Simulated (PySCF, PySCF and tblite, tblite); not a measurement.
# C₅H₁₀GeOSe: conformers and averaged spectra

Which conformers does C₅H₁₀GeOSe (`[CH3][GeH2][O]C1=C[Se]CC1`) populate, and what do their averaged NMR parameters look like?

Programs: PySCF 2.14.0 with density-fitted response routines of our own, and tblite 0.8.0. All values are computed, except where a source is named. Atoms count from 0 throughout.

## 1. The starting structure

18 atoms, charge 0, multiplicity 1; geometry from: UFF geometry.

Bonds of the start (Å): C0–Ge1 1.96, C0–H10 1.11, C0–H8 1.11, C0–H9 1.12, C3–C4 1.32, C3–C7 1.49, C4–H13 1.09, C4–Se5 1.91, C6–C7 1.54, C6–H14 1.11, C6–H15 1.11, C7–H16 1.11, C7–H17 1.10, Ge1–H11 1.56, Ge1–H12 1.53, Ge1–O2 1.81, O2–C3 1.42, Se5–C6 1.94.

## 2. GFN2-xTB relaxation, conformer 1

The job: settings as JSON, then the geometry in Å.

```
{"job": {"xc": "GFN2-xTB", "basis": "xTB", "kind": "relax"}, "charge": 0, "multiplicity": 1}
C      3.521200    -0.292200     0.634000
Ge     1.961300    -0.596100    -0.510700
O      0.524400     0.230900     0.216700
C     -0.770400     0.229500    -0.355100
C     -1.085000    -0.404100    -1.469800
Se    -2.912300    -0.242600    -2.007000
C     -3.201400     0.396400    -0.193400
C     -1.873500     0.959600     0.332300
H      4.402900    -0.801000     0.202000
H      3.309100    -0.694600     1.653000
H      3.704500     0.798800     0.700800
H      1.688800    -2.126500    -0.591900
H      2.238400    -0.032800    -1.906700
H     -0.381100    -0.997700    -2.050900
H     -3.522800    -0.458200     0.440100
H     -3.997300     1.172000    -0.161900
H     -1.811700     0.836300     1.433600
H     -1.803800     2.028600     0.074900
```

The run is started by

```console
OMP_NUM_THREADS=1 python ens_run.py task.json out
```

One launch serves the whole session.

Standard output:

```text
step      E/eV     max force
  0    -679.13901    2.039
  1    -679.25302    0.887
  2    -679.28587    0.510
  3    -679.30324    0.301
  4    -679.31991    0.221
  5    -679.32700    0.261
  6    -679.33874    0.286
  7    -679.34557    0.255
  8    -679.35318    0.207
  9    -679.35926    0.181
 10    -679.36401    0.168
 11    -679.36693    0.140
 12    -679.36946    0.120
 13    -679.37221    0.134
 14    -679.37493    0.123
 15    -679.37684    0.093
 16    -679.37813    0.081
 17    -679.37948    0.122
 18    -679.38125    0.134
 19    -679.38322    0.154
 20    -679.38492    0.116
 21    -679.38623    0.072
 22    -679.38740    0.082
 23    -679.38876    0.132
 24    -679.39046    0.162
 25    -679.39246    0.129
 26    -679.39470    0.123
 27    -679.39709    0.107
 28    -679.39940    0.132
 29    -679.40150    0.133
 30    -679.40341    0.087
 31    -679.40510    0.086
 32    -679.40647    0.090
 33    -679.40747    0.102
 34    -679.40818    0.070
 35    -679.40871    0.058
 36    -679.40912    0.051
 37    -679.40944    0.044
 38    -679.40977    0.050
 39    -679.41020    0.066
 40    -679.41075    0.071
 41    -679.41132    0.056
 42    -679.41181    0.047
 43    -679.41225    0.046
 44    -679.41271    0.062
 45    -679.41318    0.056
 46    -679.41350    0.036
 47    -679.41350    0.036
 48    -679.41360    0.026
 49    -679.41376    0.027
 50    -679.41381    0.028
 51    -679.41390    0.013
 52    -679.41393    0.012
 53    -679.41397    0.015
 54    -679.41399    0.021
 55    -679.41402    0.018
 56    -679.41404    0.013
 57    -679.41406    0.012
 58    -679.41408    0.011
 59    -679.41409    0.011
 60    -679.41410    0.008
 61    -679.41411    0.008
 62    -679.41412    0.008
 63    -679.41413    0.008
 64    -679.41413    0.008
 65    -679.41414    0.007
 66    -679.41415    0.006
 67    -679.41416    0.006
 68    -679.41416    0.007
 69    -679.41417    0.008
 70    -679.41418    0.007
 71    -679.41418    0.005
 72    -679.41419    0.004
 73    -679.41419    0.005
 74    -679.41420    0.005
 75    -679.41420    0.006
 76    -679.41420    0.006
 77    -679.41421    0.006
 78    -679.41421    0.005
 79    -679.41422    0.007
 80    -679.41423    0.009
 81    -679.41423    0.007
 82    -679.41424    0.005
 83    -679.41424    0.006
 84    -679.41425    0.006
 85    -679.41425    0.006
 86    -679.41426    0.005
 87    -679.41426    0.005
 88    -679.41427    0.006
 89    -679.41427    0.008
 90    -679.41428    0.007
 91    -679.41428    0.006
 92    -679.41429    0.007
 93    -679.41429    0.006
 94    -679.41430    0.007
 95    -679.41430    0.005
 96    -679.41431    0.005
 97    -679.41431    0.005
 98    -679.41431    0.005
```

Run time: 0.64 s. Hardware: 1 thread of Arm Neoverse V2, shared host.

The energy fell by 0.275 eV, and the atoms moved 0.22 Å (root mean square).

GFN2-xTB relaxation, conformer 2:

The job: settings as JSON, then the geometry in Å.

```
{"job": {"xc": "GFN2-xTB", "basis": "xTB", "kind": "relax"}, "charge": 0, "multiplicity": 1}
C     -2.963000     0.353600     0.016200
Ge    -1.951200    -1.276700     0.232000
O     -0.250500    -1.045200    -0.397500
C      0.685200    -0.151400     0.130400
C      0.496700     0.547000     1.255600
Se     1.949900     1.670600     1.740200
C      2.979200     0.624800     0.460800
C      2.003100     0.037100    -0.541800
H     -2.998800     0.622700    -1.057400
H     -2.497900     1.176700     0.593200
H     -4.007200     0.197200     0.388500
H     -2.641000    -2.421900    -0.550500
H     -1.892900    -1.666300     1.751700
H     -0.379100     0.468300     1.865400
H      3.491200    -0.187400     1.014100
H      3.731700     1.258300    -0.030900
H      2.378500    -0.932900    -0.932000
H      1.857400     0.731800    -1.393800
```

Standard output:

```text
step      E/eV     max force
  0    -679.10229    1.656
  1    -679.20637    0.657
  2    -679.23718    0.588
  3    -679.26074    0.507
  4    -679.28612    0.447
  5    -679.30793    0.368
  6    -679.32650    0.536
  7    -679.34491    0.569
  8    -679.35999    0.320
  9    -679.37092    0.262
 10    -679.37765    0.200
 11    -679.38162    0.236
 12    -679.38471    0.166
 13    -679.38756    0.141
 14    -679.38978    0.095
 15    -679.39114    0.091
 16    -679.39206    0.080
 17    -679.39316    0.094
 18    -679.39475    0.108
 19    -679.39646    0.107
 20    -679.39770    0.090
 21    -679.39849    0.082
 22    -679.39919    0.068
 23    -679.40003    0.077
 24    -679.40090    0.077
 25    -679.40159    0.058
 26    -679.40214    0.057
 27    -679.40267    0.053
 28    -679.40317    0.060
 29    -679.40356    0.048
 30    -679.40383    0.041
 31    -679.40409    0.043
 32    -679.40440    0.044
 33    -679.40470    0.053
 34    -679.40491    0.039
 35    -679.40491    0.039
 36    -679.40500    0.026
 37    -679.40524    0.029
 38    -679.40531    0.028
 39    -679.40547    0.032
 40    -679.40556    0.031
 41    -679.40570    0.029
 42    -679.40583    0.030
 43    -679.40597    0.028
 44    -679.40607    0.024
 45    -679.40617    0.027
 46    -679.40627    0.028
 47    -679.40635    0.017
 48    -679.40641    0.019
 49    -679.40648    0.019
 50    -679.40656    0.025
 51    -679.40664    0.022
 52    -679.40670    0.020
 53    -679.40675    0.020
 54    -679.40680    0.019
 55    -679.40685    0.023
 56    -679.40691    0.020
 57    -679.40696    0.025
 58    -679.40700    0.022
 59    -679.40706    0.020
 60    -679.40711    0.023
 61    -679.40717    0.021
 62    -679.40725    0.031
 63    -679.40734    0.028
 64    -679.40742    0.020
 65    -679.40747    0.019
 66    -679.40750    0.016
 67    -679.40754    0.021
 68    -679.40758    0.024
 69    -679.40763    0.020
 70    -679.40767    0.017
 71    -679.40771    0.019
 72    -679.40774    0.016
 73    -679.40778    0.015
 74    -679.40780    0.014
 75    -679.40783    0.015
 76    -679.40786    0.020
 77    -679.40790    0.021
 78    -679.40794    0.020
 79    -679.40796    0.012
 80    -679.40798    0.011
 81    -679.40799    0.011
 82    -679.40801    0.015
 83    -679.40804    0.018
 84    -679.40806    0.013
 85    -679.40808    0.009
 86    -679.40811    0.013
 87    -679.40814    0.016
 88    -679.40818    0.017
 89    -679.40821    0.012
 90    -679.40824    0.011
 91    -679.40825    0.010
 92    -679.40827    0.012
 93    -679.40830    0.015
 94    -679.40834    0.015
 95    -679.40838    0.014
 96    -679.40842    0.013
 97    -679.40845    0.016
 98    -679.40849    0.015
 99    -679.40853    0.012
100    -679.40856    0.011
101    -679.40858    0.008
102    -679.40859    0.007
103    -679.40860    0.007
104    -679.40861    0.008
105    -679.40861    0.007
106    -679.40862    0.007
107    -679.40863    0.006
108    -679.40863    0.004
109    -679.40863    0.005
110    -679.40864    0.005
111    -679.40864    0.007
112    -679.40865    0.008
113    -679.40866    0.007
114    -679.40867    0.007
115    -679.40868    0.008
116    -679.40869    0.007
117    -679.40869    0.006
118    -679.40870    0.007
119    -679.40871    0.008
120    -679.40872    0.007
121    -679.40872    0.005
122    -679.40873    0.006
123    -679.40873    0.008
124    -679.40874    0.009
125    -679.40875    0.008
126    -679.40876    0.009
127    -679.40877    0.008
128    -679.40878    0.009
129    -679.40878    0.007
130    -679.40879    0.004
```

Run time: 0.82 s. Hardware: 1 thread of Arm Neoverse V2, shared host.

Gain 0.306 eV; displacement 0.17 Å root mean square.

## 3. GFN2-xTB relaxation, conformer 3

The job: settings as JSON, then the geometry in Å.

```
{"job": {"xc": "GFN2-xTB", "basis": "xTB", "kind": "relax"}, "charge": 0, "multiplicity": 1}
C      2.843800    -0.673200     0.023600
Ge     2.041400     1.003100    -0.598400
O      0.427900     1.226900     0.196900
C     -0.702200     0.425400    -0.038600
C     -0.747100    -0.561800    -0.921700
Se    -2.410000    -1.491800    -1.026100
C     -2.799500    -0.615800     0.665900
C     -1.945100     0.652500     0.754600
H      2.946100    -0.646900     1.129500
H      3.830100    -0.799600    -0.435600
H      2.179900    -1.521800    -0.264400
H      1.886800     0.973200    -2.129000
H      2.971700     2.171900    -0.175800
H      0.095200    -0.844300    -1.553000
H     -2.530200    -1.302100     1.497100
H     -3.884000    -0.373900     0.750300
H     -1.709500     0.888600     1.811900
H     -2.504000     1.496000     0.301000
```

Standard output:

```text
step      E/eV     max force
  0    -679.11254    1.741
  1    -679.21458    0.668
  2    -679.24576    0.564
  3    -679.26693    0.486
  4    -679.29258    0.395
  5    -679.30883    0.365
  6    -679.33262    0.464
  7    -679.34813    0.403
  8    -679.36107    0.237
  9    -679.37047    0.224
 10    -679.37695    0.180
 11    -679.38094    0.182
 12    -679.38401    0.157
 13    -679.38690    0.140
 14    -679.38929    0.121
 15    -679.39069    0.087
 16    -679.39154    0.079
 17    -679.39247    0.077
 18    -679.39369    0.092
 19    -679.39492    0.104
 20    -679.39579    0.092
 21    -679.39635    0.080
 22    -679.39689    0.065
 23    -679.39760    0.115
 24    -679.39845    0.131
 25    -679.39929    0.097
 26    -679.40001    0.067
 27    -679.40060    0.054
 28    -679.40110    0.065
 29    -679.40153    0.056
 30    -679.40192    0.051
 31    -679.40231    0.045
 32    -679.40267    0.059
 33    -679.40298    0.061
 34    -679.40322    0.037
 35    -679.40322    0.037
 36    -679.40332    0.027
 37    -679.40351    0.019
 38    -679.40356    0.024
 39    -679.40371    0.030
 40    -679.40381    0.029
 41    -679.40390    0.021
 42    -679.40397    0.022
 43    -679.40406    0.027
 44    -679.40414    0.028
 45    -679.40420    0.021
 46    -679.40424    0.016
 47    -679.40428    0.011
 48    -679.40431    0.013
 49    -679.40434    0.013
 50    -679.40437    0.017
 51    -679.40440    0.016
 52    -679.40443    0.012
 53    -679.40446    0.013
 54    -679.40450    0.016
 55    -679.40453    0.017
 56    -679.40456    0.013
 57    -679.40459    0.012
 58    -679.40461    0.011
 59    -679.40464    0.013
 60    -679.40466    0.012
 61    -679.40469    0.012
 62    -679.40471    0.014
 63    -679.40475    0.014
 64    -679.40478    0.014
 65    -679.40481    0.013
 66    -679.40483    0.010
 67    -679.40486    0.013
 68    -679.40489    0.018
 69    -679.40494    0.022
 70    -679.40498    0.022
 71    -679.40502    0.016
 72    -679.40504    0.011
 73    -679.40506    0.012
 74    -679.40509    0.014
 75    -679.40511    0.017
 76    -679.40514    0.015
 77    -679.40516    0.013
 78    -679.40519    0.013
 79    -679.40522    0.017
 80    -679.40525    0.014
 81    -679.40527    0.011
 82    -679.40529    0.011
 83    -679.40531    0.013
 84    -679.40534    0.019
 85    -679.40536    0.017
 86    -679.40538    0.010
 87    -679.40539    0.009
 88    -679.40541    0.009
 89    -679.40542    0.012
 90    -679.40544    0.011
 91    -679.40546    0.008
 92    -679.40548    0.009
 93    -679.40549    0.011
 94    -679.40551    0.014
 95    -679.40554    0.016
 96    -679.40558    0.021
 97    -679.40562    0.017
 98    -679.40565    0.017
 99    -679.40568    0.014
100    -679.40569    0.012
101    -679.40572    0.010
102    -679.40573    0.008
103    -679.40575    0.009
104    -679.40576    0.006
105    -679.40576    0.006
106    -679.40577    0.005
107    -679.40577    0.006
108    -679.40577    0.005
109    -679.40578    0.003
```

It took 0.71 s on 1 thread of Arm Neoverse V2, shared host.

Gain 0.293 eV; displacement 0.16 Å root mean square.

**GFN2-xTB relaxation, conformer 4**

The job: settings as JSON, then the geometry in Å.

```
{"job": {"xc": "GFN2-xTB", "basis": "xTB", "kind": "relax"}, "charge": 0, "multiplicity": 1}
C      3.539600     0.302500     0.554200
Ge     1.718000     0.566800    -0.120300
O      0.601300    -0.556700     0.776200
C     -0.776800    -0.635600     0.488800
C     -1.524400    -1.529900     1.141200
Se    -3.359700    -1.571100     0.613600
C     -2.977200     0.128900    -0.263400
C     -1.468300     0.208000    -0.519300
H      3.844800    -0.750100     0.388700
H      3.556000     0.530400     1.645100
H      4.219900     0.983000     0.014600
H      1.677000     0.241100    -1.625100
H      1.288600     2.034100     0.135800
H     -1.120800    -2.172700     1.904500
H     -3.287900     0.955900     0.424800
H     -3.552400     0.208000    -1.195800
H     -1.138400     1.263400    -0.457200
H     -1.248200    -0.199700    -1.536000
```

Standard output:

```text
step      E/eV     max force
  0    -679.11205    1.753
  1    -679.22086    0.845
  2    -679.26151    0.598
  3    -679.28912    0.500
  4    -679.30495    0.291
  5    -679.31193    0.210
  6    -679.31691    0.195
  7    -679.32056    0.150
  8    -679.32337    0.166
  9    -679.32622    0.143
 10    -679.32852    0.133
 11    -679.33047    0.129
 12    -679.33244    0.122
 13    -679.33490    0.142
 14    -679.33762    0.123
 15    -679.34009    0.124
 16    -679.34232    0.131
 17    -679.34461    0.137
 18    -679.34700    0.120
 19    -679.34916    0.096
 20    -679.35085    0.098
 21    -679.35240    0.107
 22    -679.35422    0.124
 23    -679.35616    0.101
 24    -679.35766    0.078
 25    -679.35858    0.073
 26    -679.35918    0.070
 27    -679.35972    0.061
 28    -679.36029    0.054
 29    -679.36091    0.057
 30    -679.36164    0.073
 31    -679.36255    0.099
 32    -679.36359    0.099
 33    -679.36455    0.080
 34    -679.36528    0.062
 35    -679.36585    0.063
 36    -679.36634    0.074
 37    -679.36680    0.064
 38    -679.36723    0.055
 39    -679.36760    0.043
 40    -679.36788    0.034
 41    -679.36788    0.034
 42    -679.36800    0.025
 43    -679.36826    0.025
 44    -679.36835    0.030
 45    -679.36860    0.037
 46    -679.36877    0.031
 47    -679.36892    0.026
 48    -679.36906    0.033
 49    -679.36923    0.041
 50    -679.36940    0.034
 51    -679.36953    0.026
 52    -679.36962    0.020
 53    -679.36968    0.020
 54    -679.36974    0.019
 55    -679.36979    0.026
 56    -679.36984    0.025
 57    -679.36989    0.017
 58    -679.36994    0.018
 59    -679.36998    0.015
 60    -679.37003    0.022
 61    -679.37007    0.020
 62    -679.37011    0.015
 63    -679.37014    0.015
 64    -679.37017    0.014
 65    -679.37020    0.015
 66    -679.37023    0.018
 67    -679.37027    0.022
 68    -679.37031    0.016
 69    -679.37034    0.019
 70    -679.37037    0.017
 71    -679.37040    0.017
 72    -679.37042    0.016
 73    -679.37045    0.011
 74    -679.37047    0.015
 75    -679.37050    0.017
 76    -679.37054    0.022
 77    -679.37058    0.017
 78    -679.37061    0.016
 79    -679.37064    0.019
 80    -679.37068    0.028
 81    -679.37075    0.037
 82    -679.37082    0.033
 83    -679.37087    0.016
 84    -679.37090    0.015
 85    -679.37093    0.016
 86    -679.37097    0.022
 87    -679.37102    0.018
 88    -679.37105    0.013
 89    -679.37109    0.019
 90    -679.37113    0.021
 91    -679.37118    0.022
 92    -679.37122    0.015
 93    -679.37125    0.013
 94    -679.37127    0.011
 95    -679.37130    0.013
 96    -679.37132    0.011
 97    -679.37134    0.013
 98    -679.37135    0.011
 99    -679.37137    0.012
100    -679.37140    0.021
101    -679.37144    0.027
102    -679.37148    0.025
103    -679.37152    0.017
104    -679.37156    0.015
105    -679.37162    0.019
106    -679.37172    0.030
107    -679.37186    0.036
108    -679.37201    0.032
109    -679.37212    0.025
110    -679.37222    0.027
111    -679.37234    0.031
112    -679.37253    0.045
113    -679.37278    0.047
114    -679.37303    0.047
115    -679.37321    0.033
116    -679.37331    0.032
117    -679.37341    0.024
118    -679.37348    0.023
119    -679.37352    0.018
120    -679.37356    0.017
121    -679.37360    0.014
122    -679.37363    0.010
123    -679.37365    0.009
124    -679.37366    0.009
125    -679.37367    0.008
126    -679.37367    0.007
127    -679.37368    0.009
128    -679.37369    0.007
129    -679.37369    0.004
```

Run time: 0.85 s. Hardware: 1 thread of Arm Neoverse V2, shared host.

Gain 0.262 eV; displacement 0.25 Å root mean square.

[end of part 1 of 4]
